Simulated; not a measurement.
**Cd: from a guess to a relaxed structure**

Where does this trial cell of Cd go when cell and atoms are let free?

Program: an electronic-structure code. Level of theory: DFT PBE, scalar-relativistic, plane waves, PAW. These are calculated values, not measurements.

2 further runs of the same task are left out: 1 that didn't finish, 1 set aside as unsound or not needed.

## 1. The structure to begin with

Symmetry: P4/mmm, No. 123, tetragonal system. The conventional cell has a = 3.385 Å, b = 3.385 Å, c = 14.000 Å, α = 90.00°, β = 90.00°, γ = 90.00°. Cd (site symmetry 4/mmm) has 4 Cd at 3.38 Å as nearest neighbours.

Structure file:

```cif
data_structure
_symmetry_space_group_name_H-M 'P4/mmm'
_symmetry_Int_Tables_number 123
_cell_length_a 3.3847
_cell_length_b 3.3847
_cell_length_c 14.0000
_cell_angle_alpha 90.000
_cell_angle_beta 90.000
_cell_angle_gamma 90.000
_cell_volume 160.38
loop_
_atom_site_label
_atom_site_type_symbol
_atom_site_symmetry_multiplicity
_atom_site_Wyckoff_symbol
_atom_site_fract_x
_atom_site_fract_y
_atom_site_fract_z
_atom_site_occupancy
Cd1 Cd 1 b 0.00000 0.00000 0.50000 1
```

Recipe of the guess: random sheet by layer group and Wyckoff sites. The dimensions are guesses.

It is a sheet, periodic along a and b, with vacuum along c; volumes and pressures of the box carry no meaning, and space groups named for it are those of the box.

## 2. The guess as it stands, on a coarse mesh

input.yaml reads:

```yaml
crystal:
  lattice:
    - [3.384654, 0.0, 0.0]
    - [0.0, 3.384654, 0.0]
    - [0.0, 0.0, 14.0]
  atoms:
    - { symbol: Cd, position: [0.0, 0.0, 0.5] }
  periodic: [true, true, false]
basis:
  ecutwfc: 420
kpoints:
  mp_grid: { grid: [6, 6, 1] }
hamiltonian:
  xc: pbe
scf:
  occupations: { method: gaussian, width: 0.1 }
  lower_state_search: "off"
output:
  forces: true
  stress: true
  eigenvalues: true
```

The run is started by

```console
dft run input.yaml --threads 1 --pin off --max-ram 2048MiB --backend cpu --events-out ev --progress --plain --runs-dir out
```

The log of the run, cut to the lines that bear on the results:

```text
Warning: crystal.periodic: the lattice vector that does not repeat stood 0.000° off the slab's normal, 14.000 Å along it as the deck builds it. The run solves the slab on a vector along the normal, 23.800 Å long, with every atom where it was (on the deck's vector they left 14.00 Å outside [...]
Warning: RAYON_NUM_THREADS=1 ignored (pool sized by the plan → 1); use --threads N
[...]
Pseudopotentials: kind: paw
Pseudopotential: Cd, paw, valence charge 20, recommended cutoff 420 eV (normal), Cd.paw
Functional definition: PBE
[...]
Crystal: 1 atoms, lattice volume = 272.650 Å³
Basis set: ecut = 420 eV, 5335 PW (Γ), exchange–correlation on 48×48×320 points (8 copies of the dense FFT grid, shifted against one another)
Bands: 14, of which v1, the nominal top of the filled ones, is band 10 counted from 1 (9 counted from 0)
Symmetry: 16 space group operations
[...]
SCF iter   6: F=-8253.904432 eV  HF=-8253.904432 eV  |F-HF|=3.61e-8  |Δ(HF+E_count)|=   9.83e-7  Δρ=2.12e-6  dr2=1.85e-8  ethr=5.00e-10  ⟨swp⟩=10.0  Hψ=971  notcnv=0
[...]
SCF converged after 6 iterations
Free energy (F): -8253.904432 eV
[...]
E sigma→0 (E₀):  -8253.902762 eV
Entropy (-TS):   -0.003340 eV (-3.340 meV/atom)
Fermi energy:    -3.506534 eV
[...]
--- Forces (eV/Å), atoms counted from 1 ---
  atom   1  Cd     0.00000000     0.00000000     0.00000000
[...]
--- 2D stress c σ (N/m, compression-positive) ---
       -0.397177       0.000000       0.000000
        0.000000      -0.397177       0.000000
        0.000000       0.000000       0.000000
  P = ½ c Tr σ = -0.3972 N/m
--- Band table (eV; the first three rows and the last of 10) ---
  k-point 0: bands = ["-105.8722", "-66.9559", "-66.9109", "-66.9109", "-12.0819", "-11.9318", "-11.6404", "-11.6404", "-11.5140", "-7.9666", "-2.9384", "-0.2932 (-0.3038°)", "0.2136", "0.7831"]
[...]
  ° read free of the cell's end (the report's vacuum.weakly_bound_levels)
```

Wall time 1.8 s (1 thread of Arm Neoverse V2, shared host); peak memory 0.37 GiB.

From the probe: largest force 0.00 eV/Å, gap on this mesh none (metal). A cheap, loose relaxation comes first.

## 3. Rough relaxation on the coarse mesh

input.yaml, as its differences from that of step 2:

```diff
@@ -21 +21,6 @@
   eigenvalues: true
+relax:
+  adjacent_minimum: "off"
+  f_tol: 0.04
+  max_steps: 70
+  cell: { stress_2d_tol: 0.16 }
```

The run is started by

```console
dft run input.yaml --threads 1 --pin off --max-ram 2048MiB --backend cpu --events-out ev --progress --plain --runs-dir out
```

The log of the run:

```text
Warning: crystal.periodic: the lattice vector that does not repeat stood 0.000° off the slab's normal, 14.000 Å along it as the deck builds it. The run solves the slab on a vector along the normal, 23.800 Å long, with every atom where it was (on the deck's vector they left 14.00 Å outside them, and the widest stretch free of ions among them is 0.00 Å). A fractional position that the run reports is one of the run's cell, which starts as this one, and not of the deck's: it goes into a deck with that cell's vectors. The slab on that cell runs as it stands in a deck that lists each atom with its symbol and moment, types crystal.periodic and leaves out crystal.checkpoint, crystal.saddle_side, crystal.structure_sha256, crystal.space_group, crystal.setting, crystal.reduce_to_primitive, crystal.supercell, crystal.defects and each atom's wyckoff. Where those keys changed the vectors of the plane, lay the indices of each lattice_plane and lattice_line anew on these rows. Along the normal they count this vector already. An outside_sphere can name other atoms there (type this run's as sites). In the order of the run's atom list the slab is: crystal.lattice: [[3.384654, 0.0, 0.0], [0.0, 3.384654, 0.0], [0.0, 0.0, 23.8]]; position: [0.0, 0.0, 0.2941176470588236];
Warning: RAYON_NUM_THREADS=1 ignored (pool sized by the plan → 1); use --threads N
crystal.periodic: the lattice vector that does not repeat stood 0.000° off the slab's normal, 14.000 Å along it as the deck builds it. The run solves the slab on a vector along the normal, 23.800 Å long, with every atom where it was (on the deck's vector they left 14.00 Å outside them, and the widest stretch free of ions among them is 0.00 Å). A fractional position that the run reports is one of the run's cell, which starts as this one, and not of the deck's: it goes into a deck with that cell's vectors. The slab on that cell runs as it stands in a deck that lists each atom with its symbol and moment, types crystal.periodic and leaves out crystal.checkpoint, crystal.saddle_side, crystal.structure_sha256, crystal.space_group, crystal.setting, crystal.reduce_to_primitive, crystal.supercell, crystal.defects and each atom's wyckoff. Where those keys changed the vectors of the plane, lay the indices of each lattice_plane and lattice_line anew on these rows. Along the normal they count this vector already. An outside_sphere can name other atoms there (type this run's as sites). In the order of the run's atom list the slab is: crystal.lattice: [[3.384654, 0.0, 0.0], [0.0, 3.384654, 0.0], [0.0, 0.0, 23.8]]; position: [0.0, 0.0, 0.2941176470588236];
Engine: dft, aarch64-unknown-linux-gnu
Pseudopotentials: kind: paw
Pseudopotential: Cd, paw, valence charge 20, recommended cutoff 420 eV (normal), Cd.paw
Functional definition: PBE
  parameter kappa = 0.804
  parameter beta = 0.06672455060314922
  exchange = pbe_x(kappa = kappa, mu = beta*pi^2/3)
  correlation = pbe_c(beta = beta)
Crystal: 1 atoms, lattice volume = 272.650 Å³
Basis set: ecut = 420 eV, 5335 PW (Γ), exchange–correlation on 48×48×320 points (8 copies of the dense FFT grid, shifted against one another)
Bands: 14, of which v1, the nominal top of the filled ones, is band 10 counted from 1 (9 counted from 0)
Symmetry: 16 space group operations
Space group: P4/mmm (ITA 123), of the structure as read, at distance tolerance 6.5e-5 Å
k-points: 10 of 36
Non-local potential: Cd, projectors of the file, l = 0: 3, l = 1: 2, l = 2: 2, l = 3: 1
PAW form: soft (Blöchl's): semilocal exchange-correlation on the pseudo side does not see the compensation charge
PAW one-centre angular grid: Cd, 590 points (default); XC on 64 Gauss nodes
Initial density: superposition of atomic densities (neutral atoms: chi_scale 0, normalization atom), corrected by the library's trained network
Initial wavefunctions: pseudopotential atomic-orbital guess
Functional: x = pbe(κ = 0.804, μ = 0.2195149727645171), c = pbe(β = 0.06672455060314922)
SCF iter   1: F=—  HF=-8253.905546 eV  |F-HF|=—  |Δ(HF+E_count)|=         —  Δρ=5.86e-4  dr2=2.24e-3  ethr=1.77e-3  ⟨swp⟩=8.4  Hψ=912  notcnv=0
preconditioner: auto → LDOS  [insulator: Δε(μ)=0.403 eV  Ē_g=11.172 eV  σ=0.100 eV  W_gap=0.51  n_scr=12 (ndim 8)  ℏωp=7.8 eV  f_vac=0.813  D(μ)=0.67/eV (n_scr^D=4)  ε∞_Penn≈1.5  β→1.0]
SCF iter   2: F=—  HF=-8253.904449 eV  |F-HF|=—  |Δ(HF+E_count)|=   1.10e-3  Δρ=5.59e-4  dr2=6.68e-4  ethr=1.12e-5  ⟨swp⟩=3.4  Hψ=414  notcnv=0
SCF iter   3: F=—  HF=-8253.904502 eV  |F-HF|=—  |Δ(HF+E_count)|=   5.29e-5  Δρ=4.11e-4  dr2=3.65e-4  ethr=3.34e-6  ⟨swp⟩=2.1  Hψ=262  notcnv=0
SCF iter   4: F=—  HF=-8253.904400 eV  |F-HF|=—  |Δ(HF+E_count)|=   1.02e-4  Δρ=1.17e-4  dr2=3.90e-5  ethr=1.82e-6  ⟨swp⟩=2.6  Hψ=237  notcnv=0
SCF iter   5: F=—  HF=-8253.904431 eV  |F-HF|=—  |Δ(HF+E_count)|=   3.07e-5  Δρ=3.60e-5  dr2=3.63e-6  ethr=1.95e-7  ⟨swp⟩=2.2  Hψ=213  notcnv=0
iter 6 did not close the SCF: its close was put off until two iterations running show no level that it waits for move by more than its bar (scf_convergence_deferred on its scf_iter line)
SCF iter   6: F=-8253.904432 eV  HF=-8253.904432 eV  |F-HF|=3.62e-8  |Δ(HF+E_count)|=   9.83e-7  Δρ=2.12e-6  dr2=1.85e-8  ethr=5.00e-10  ⟨swp⟩=9.9  Hψ=974  notcnv=0
iter 7 did not close the SCF: its close was put off until two iterations running show no level that it waits for move by more than its bar (scf_convergence_deferred on its scf_iter line)
SCF iter   7: F=-8253.904432 eV  HF=-8253.904432 eV  |F-HF|=7.95e-10  |Δ(HF+E_count)|=   3.88e-8  Δρ=3.00e-7  dr2=4.02e-10  ethr=9.27e-11  ⟨swp⟩=4.2  Hψ=579  notcnv=0
SCF iter   8: F=-8253.904432 eV  HF=-8253.904432 eV  |F-HF|=1.04e-10  |Δ(HF+E_count)|=  7.86e-10  Δρ=5.67e-8  dr2=1.06e-11  ethr=2.01e-12  ⟨swp⟩=1.7  Hψ=388  notcnv=0
SCF 1 converged in 8 iterations: F = -8253.904432 eV  dr2 = 1.06e-11
relax step   1: F+E_penalty+E_count = -8253.90443221 eV  Δ(F+E_penalty+E_count) = +0.000e0 eV  max|allowed force component| = 0.000e0 eV/Å  Δτ_max = 0.0000 Å  P = -0.397 N/m  Ω = 272.650 Å³  fix = [c, alpha, beta]  reactions: c +0.000 N/m  (8 SCF iters, dr2 threshold 1.00e-7 eV, accepted)
Crystal: 1 atoms, lattice volume = 270.198 Å³
Basis set: ecut = 420 eV, 5295 PW (Γ), exchange–correlation on 48×48×320 points (8 copies of the dense FFT grid, shifted against one another)
Initial density: handed on by an earlier stage of this run
Initial wavefunctions: those handed on with the density
iter 1 solved again at ethr=1.95e-7 eV; its pass at ethr=3.10e-3 eV (dr2=3.91e-5 eV) is discarded
SCF iter   1: F=—  HF=-8253.907021 eV  |F-HF|=—  |Δ(HF+E_count)|=         —  Δρ=8.59e-5  dr2=3.49e-5  ethr=1.95e-7  ⟨swp⟩=3.3  Hψ=1004  notcnv=0
preconditioner: auto → LDOS  [insulator: Δε(μ)=0.408 eV  Ē_g=11.107 eV  σ=0.100 eV  W_gap=0.54  n_scr=12 (ndim 8)  ℏωp=7.8 eV  f_vac=0.816  D(μ)=0.79/eV (n_scr^D=4)  ε∞_Penn≈1.5  β→1.0]
SCF iter   2: F=—  HF=-8253.907033 eV  |F-HF|=—  |Δ(HF+E_count)|=   1.12e-5  Δρ=9.66e-5  dr2=1.88e-5  ethr=1.75e-7  ⟨swp⟩=2.3  Hψ=222  notcnv=0
SCF iter   3: F=—  HF=-8253.907030 eV  |F-HF|=—  |Δ(HF+E_count)|=   2.63e-6  Δρ=4.39e-5  dr2=4.79e-6  ethr=9.40e-8  ⟨swp⟩=2.1  Hψ=239  notcnv=0
SCF iter   4: F=—  HF=-8253.907029 eV  |F-HF|=—  |Δ(HF+E_count)|=   5.22e-7  Δρ=1.39e-5  dr2=6.28e-7  ethr=2.40e-8  ⟨swp⟩=2.4  Hψ=214  notcnv=0
SCF iter   5: F=-8253.907029 eV  HF=-8253.907029 eV  |F-HF|=7.31e-9  |Δ(HF+E_count)|=   1.50e-8  Δρ=2.36e-6  dr2=2.17e-8  ethr=5.00e-10  ⟨swp⟩=6.8  Hψ=827  notcnv=0
SCF 2 converged in 5 iterations: F = -8253.907029 eV  dr2 = 2.17e-8
relax step   2: F+E_penalty+E_count = -8253.90702940 eV  Δ(F+E_penalty+E_count) = -2.597e-3 eV  max|allowed force component| = 0.000e0 eV/Å  Δτ_max = 0.0000 Å  P = -0.391 N/m  Ω = 270.198 Å³  energy of the carried Pulay correction = +7.787e-5 eV  fix = [c, alpha, beta]  reactions: c +0.000 N/m  (5 SCF iters, dr2 threshold 1.00e-7 eV, accepted)
Crystal: 1 atoms, lattice volume = 244.382 Å³
Basis set: ecut = 420 eV, 4807 PW (Γ), exchange–correlation on 48×48×320 points (8 copies of the dense FFT grid, shifted against one another)
iter 1 solved again at ethr=4.41e-5 eV; its pass at ethr=3.10e-3 eV (dr2=8.83e-3 eV) is discarded
SCF iter   1: F=—  HF=-8253.942617 eV  |F-HF|=—  |Δ(HF+E_count)|=         —  Δρ=1.47e-3  dr2=9.26e-3  ethr=4.41e-5  ⟨swp⟩=2.5  Hψ=1095  notcnv=0
preconditioner: auto → LDOS  [metal: Δε(μ)=0.060 eV  Ē_g=11.296 eV  σ=0.100 eV  W_gap=0.31  n_scr=12 (ndim 8)  ℏωp=8.2 eV  f_vac=0.814  D(μ)=2.23/eV (n_scr^D=8)  β→1.0]
SCF iter   2: F=—  HF=-8253.939368 eV  |F-HF|=—  |Δ(HF+E_count)|=   3.25e-3  Δρ=1.47e-3  dr2=3.77e-3  ethr=4.41e-5  ⟨swp⟩=2.1  Hψ=248  notcnv=0
SCF iter   3: F=—  HF=-8253.941200 eV  |F-HF|=—  |Δ(HF+E_count)|=   1.83e-3  Δρ=8.53e-4  dr2=1.77e-3  ethr=1.88e-5  ⟨swp⟩=2.6  Hψ=291  notcnv=0
SCF iter   4: F=—  HF=-8253.941251 eV  |F-HF|=—  |Δ(HF+E_count)|=   5.15e-5  Δρ=2.76e-4  dr2=3.13e-4  ethr=8.85e-6  ⟨swp⟩=2.2  Hψ=288  notcnv=0
SCF iter   5: F=—  HF=-8253.941296 eV  |F-HF|=—  |Δ(HF+E_count)|=   4.49e-5  Δρ=5.88e-5  dr2=1.28e-5  ethr=1.56e-6  ⟨swp⟩=2.2  Hψ=214  notcnv=0
SCF iter   6: F=—  HF=-8253.941317 eV  |F-HF|=—  |Δ(HF+E_count)|=   2.11e-5  Δρ=9.03e-6  dr2=2.27e-7  ethr=6.42e-8  ⟨swp⟩=2.6  Hψ=252  notcnv=0
iter 7 did not close the SCF: its close was put off until two iterations running show no level that it waits for move by more than its bar (scf_convergence_deferred on its scf_iter line)
SCF iter   7: F=-8253.941318 eV  HF=-8253.941318 eV  |F-HF|=2.31e-8  |Δ(HF+E_count)|=   5.15e-7  Δρ=2.24e-6  dr2=1.14e-8  ethr=5.00e-10  ⟨swp⟩=10.3  Hψ=824  notcnv=0
iter 8 did not close the SCF: its close was put off until two iterations running show no level that it waits for move by more than its bar (scf_convergence_deferred on its scf_iter line)
SCF iter   8: F=-8253.941318 eV  HF=-8253.941318 eV  |F-HF|=3.01e-9  |Δ(HF+E_count)|=   2.57e-8  Δρ=3.34e-7  dr2=1.71e-10  ethr=5.69e-11  ⟨swp⟩=3.2  Hψ=573  notcnv=0
SCF iter   9: F=-8253.941318 eV  HF=-8253.941318 eV  |F-HF|=2.87e-10  |Δ(HF+E_count)|=   2.81e-9  Δρ=5.27e-8  dr2=1.19e-11  ethr=1.00e-12  ⟨swp⟩=1.8  Hψ=429  notcnv=0
SCF 3 converged in 9 iterations: F = -8253.941318 eV  dr2 = 1.19e-11
relax step   3: F+E_penalty+E_count = -8253.94131781 eV  Δ(F+E_penalty+E_count) = -3.429e-2 eV  max|allowed force component| = 0.000e0 eV/Å  Δτ_max = 0.0000 Å  P = -0.579 N/m  Ω = 244.382 Å³  energy of the carried Pulay correction = +9.759e-4 eV  fix = [c, alpha, beta]  reactions: c +0.000 N/m  (9 SCF iters, dr2 threshold 1.00e-7 eV, accepted)
[... 16 lines left out ...]
relax step   4: F+E_penalty+E_count = -8254.00142405 eV  Δ(F+E_penalty+E_count) = -6.011e-2 eV  max|allowed force component| = 0.000e0 eV/Å  Δτ_max = 0.0000 Å  P = -0.573 N/m  Ω = 219.863 Å³  energy of the carried Pulay correction = +1.989e-3 eV  fix = [c, alpha, beta]  reactions: c +0.000 N/m  (9 SCF iters, dr2 threshold 1.00e-7 eV, accepted)
[... 15 lines left out ...]
relax step   5: F+E_penalty+E_count = -8253.97963395 eV  Δ(F+E_penalty+E_count) = +2.179e-2 eV  max|allowed force component| = 0.000e0 eV/Å  Δτ_max = 0.0000 Å  P = +1.642 N/m  Ω = 196.639 Å³  energy of the carried Pulay correction = +3.138e-3 eV  fix = [c, alpha, beta]  (8 SCF iters, dr2 threshold 1.00e-7 eV, rejected (line search))
[... 15 lines left out ...]
relax step   6: F+E_penalty+E_count = -8254.00786913 eV  Δ(F+E_penalty+E_count) = -6.445e-3 eV  max|allowed force component| = 0.000e0 eV/Å  Δτ_max = 0.0000 Å  P = -0.143 N/m  Ω = 213.473 Å³  energy of the carried Pulay correction = +2.284e-3 eV  fix = [c, alpha, beta]  reactions: c +0.000 N/m  (9 SCF iters, accepted)
Initial wavefunctions: pseudopotential atomic-orbital guess (no wavefunctions were taken with the density)
iter 1 solved again at ethr=2.34e-7 eV; its pass at ethr=3.10e-3 eV (dr2=4.68e-5 eV) is discarded
SCF iter   1: F=—  HF=-8254.006323 eV  |F-HF|=—  |Δ(HF+E_count)|=         —  Δρ=1.72e-4  dr2=9.44e-6  ethr=2.34e-7  ⟨swp⟩=5.5  Hψ=1513  notcnv=0
preconditioner: auto → LDOS  [insulator: Δε(μ)=0.436 eV  Ē_g=11.786 eV  σ=0.100 eV  W_gap=0.51  n_scr=12 (ndim 8)  ℏωp=8.8 eV  f_vac=0.814  D(μ)=1.34/eV (n_scr^D=8)  ε∞_Penn≈1.6  β→1.0]
SCF iter   2: F=—  HF=-8254.006341 eV  |F-HF|=—  |Δ(HF+E_count)|=   1.75e-5  Δρ=8.97e-5  dr2=1.07e-5  ethr=4.72e-8  ⟨swp⟩=2.1  Hψ=248  notcnv=0
SCF iter   3: F=—  HF=-8254.006341 eV  |F-HF|=—  |Δ(HF+E_count)|=   2.25e-7  Δρ=3.80e-5  dr2=2.12e-6  ethr=4.72e-8  ⟨swp⟩=2.5  Hψ=278  notcnv=0
SCF iter   4: F=—  HF=-8254.006345 eV  |F-HF|=—  |Δ(HF+E_count)|=   4.26e-6  Δρ=9.57e-6  dr2=1.28e-7  ethr=1.06e-8  ⟨swp⟩=2.8  Hψ=252  notcnv=0
SCF iter   5: F=—  HF=-8254.006345 eV  |F-HF|=—  |Δ(HF+E_count)|=   8.37e-8  Δρ=1.24e-6  dr2=2.57e-9  ethr=6.42e-10  ⟨swp⟩=2.8  Hψ=270  notcnv=0
SCF iter   6: F=-8254.006345 eV  HF=-8254.006345 eV  |F-HF|=4.07e-10  |Δ(HF+E_count)|=   7.17e-9  Δρ=1.99e-7  dr2=7.14e-11  ethr=1.00e-12  ⟨swp⟩=7.8  Hψ=907  notcnv=0
SCF 7 converged in 6 iterations: F = -8254.006345 eV  dr2 = 7.14e-11
relax step   7: F+E_penalty+E_count = -8254.00634548 eV  Δ(F+E_penalty+E_count) = +1.524e-3 eV  max|allowed force component| = 0.000e0 eV/Å  Δτ_max = 0.0000 Å  P = -0.158 N/m  Ω = 213.473 Å³  fix = [c, alpha, beta]  reactions: c +0.000 N/m  stress off target by 1.58e-1 N/m on what of the cell is left free  SCF on the basis re-selected at this cell (its energy is not comparable with the rows above)  (6 SCF iters)
basis re-selected at this cell: Δ(F+E_penalty+E_count) = +1.524e-3 eV, ΔP = -0.015 N/m vs the last step (what re-selecting the basis moved, of the pressure what is left beyond the Pulay correction that the steps carried, after the strain that the cell walked since its last selection, with what the two solves' SCF thresholds leave and, on support functions, any second-order correction that the steps lacked; it is no measure of the basis error at this ecutwfc). This SCF's stress stands 1.58e-1 N/m from its target on what of the cell is left free (relax.cell.stress_2d_tol is 1.60e-1 N/m) and its largest allowed force component is 0.00e0 eV/Å (relax.f_tol is 4.00e-2 eV/Å): within both
SCF converged after 6 iterations
Free energy (F): -8254.006345 eV
Harris-Foulkes:  -8254.006345 eV  (|F-HF|=4.07e-10)
Internal energy: -8253.999656 eV  (E = F + TS)
E sigma→0 (E₀):  -8254.003001 eV
Entropy (-TS):   -0.006690 eV (-6.690 meV/atom)
Fermi energy:    -3.513196 eV
--- Per-component energies (eV) ---
  E_band       = -748.003062
  E_kinetic    = 504.789120
  E_local      = -25045.588906  (includes V_loc(G=0)·N_el)
  E_nonlocal   = 31.837019
  E_hartree    = 12260.499420
  E_xc         = -176.155716
  E_vxc        = -220.730222  (∫ρ·V_xc dr)
  E_paw        = -4082.473748  (= ΣΔE_a)
  E_vpaw       = -539.308235  (= ΣTr[D̂ρ^β])
  E_aug_tail   = 0.000014  (compensation charges beyond the density's cutoff)
  E_ewald      = 8253.093141
  E_smearing   = -0.006690  (= −TS)
  E_closure    = 0.000000  (closes the sum)
  Σ components = -8254.006345   (vs F -8254.006345, Δ=0.00e0)
--- Forces (eV/Å), atoms counted from 1 ---
  atom   1  Cd     0.00000000    -0.00000000     0.00000000
  max |Σ_I F_I| component: 1.26e-29 eV/Å
--- 2D stress c σ (N/m, compression-positive) ---
       -0.157684       0.000000       0.000000
        0.000000      -0.157684       0.000000
        0.000000       0.000000       0.000000
  P = ½ c Tr σ = -0.1577 N/m
--- Band table (eV; the first three rows and the last of 10) ---
  k-point 0: bands = ["-106.1448", "-67.2393", "-67.1592", "-67.1592", "-12.7794", "-12.4871", "-11.7657", "-11.7657", "-11.5068", "-9.0294", "-3.6275", "-0.4983 (-0.5046°)", "0.0290", "0.6986"]
  k-point 1: bands = ["-106.1444", "-67.2386", "-67.1675", "-67.1586", "-12.6661", "-12.3145", "-11.9108", "-11.7541", "-11.6037", "-8.5803", "-3.0794", "-0.0421 (-0.0482°)", "0.5004", "1.1583"]
  k-point 2: bands = ["-106.1434", "-67.2374", "-67.1841", "-67.1574", "-12.5607", "-12.1792", "-11.8837", "-11.7910", "-11.7310", "-7.0715", "-1.5842", "-0.5486", "1.3336", "1.8927"]
  k-point 9: bands = ["-106.1411", "-67.2342", "-67.1897", "-67.1897", "-12.5434", "-12.1980", "-12.1980", "-11.7565", "-11.1545", "-0.8281", "-0.8281", "0.0954", "3.4087", "3.5647"]
  ° read free of the cell's end (the report's vacuum.weakly_bound_levels)
--- Relaxed structure (6 steps of the walk, 5 accepted, 1 SCFs on fresh bases) ---
  F+E_penalty+E_count = -8254.00634548 eV   max|allowed force component| = 0.000e0 eV/Å   (the final SCF, on the basis selected at the relaxed cell)
  cell:  # Å, volume = 213.4731 Å³
    - [2.994905452643634, -2.1110841951463596e-33, 0.0]
    - [-2.1110841951463596e-33, 2.994905452643634, 0.0]
    - [0.0, 0.0, 23.8]
  atoms:
    - { symbol: Cd, position: [0.0, 0.0, 0.2941176470588236] }
```

It took 16 s on 1 thread of Arm Neoverse V2, shared host; peak memory 0.39 GiB.

Step by step:

```tsv
step	energy from step 1 (eV/cell)	largest force component (eV/Å)	area (Å²)
1	0.0000	0.0000	11.456
2	-0.0026	0.0000	11.353
3	-0.0369	0.0000	10.268
4	-0.0970	0.0000	9.238
5	-0.0752	0.0000	8.262
6	-0.1034	0.0000	8.969
7	-0.1019	0.0000	8.969
```

Step 1 is the start. The plane-wave basis is chosen anew at step 7, where the geometry repeats and the energy can jump. Not accepted: step 5. The program itself set the box along c to 23.8 Å, to cut off the images.

```tsv
	before	after
a (Å)	3.385	2.995
b (Å)	3.385	2.995
γ (°)	90.0	90.0
area (Å²/atom)	11.46	8.97
thickness between outermost nuclei (Å)	0.00	0.00
shortest distance (Å)	3.385	2.995
layer group	p4/mmm (No. 61)	p4/mmm (No. 61)
```

(Continued in part 2 of 4.)
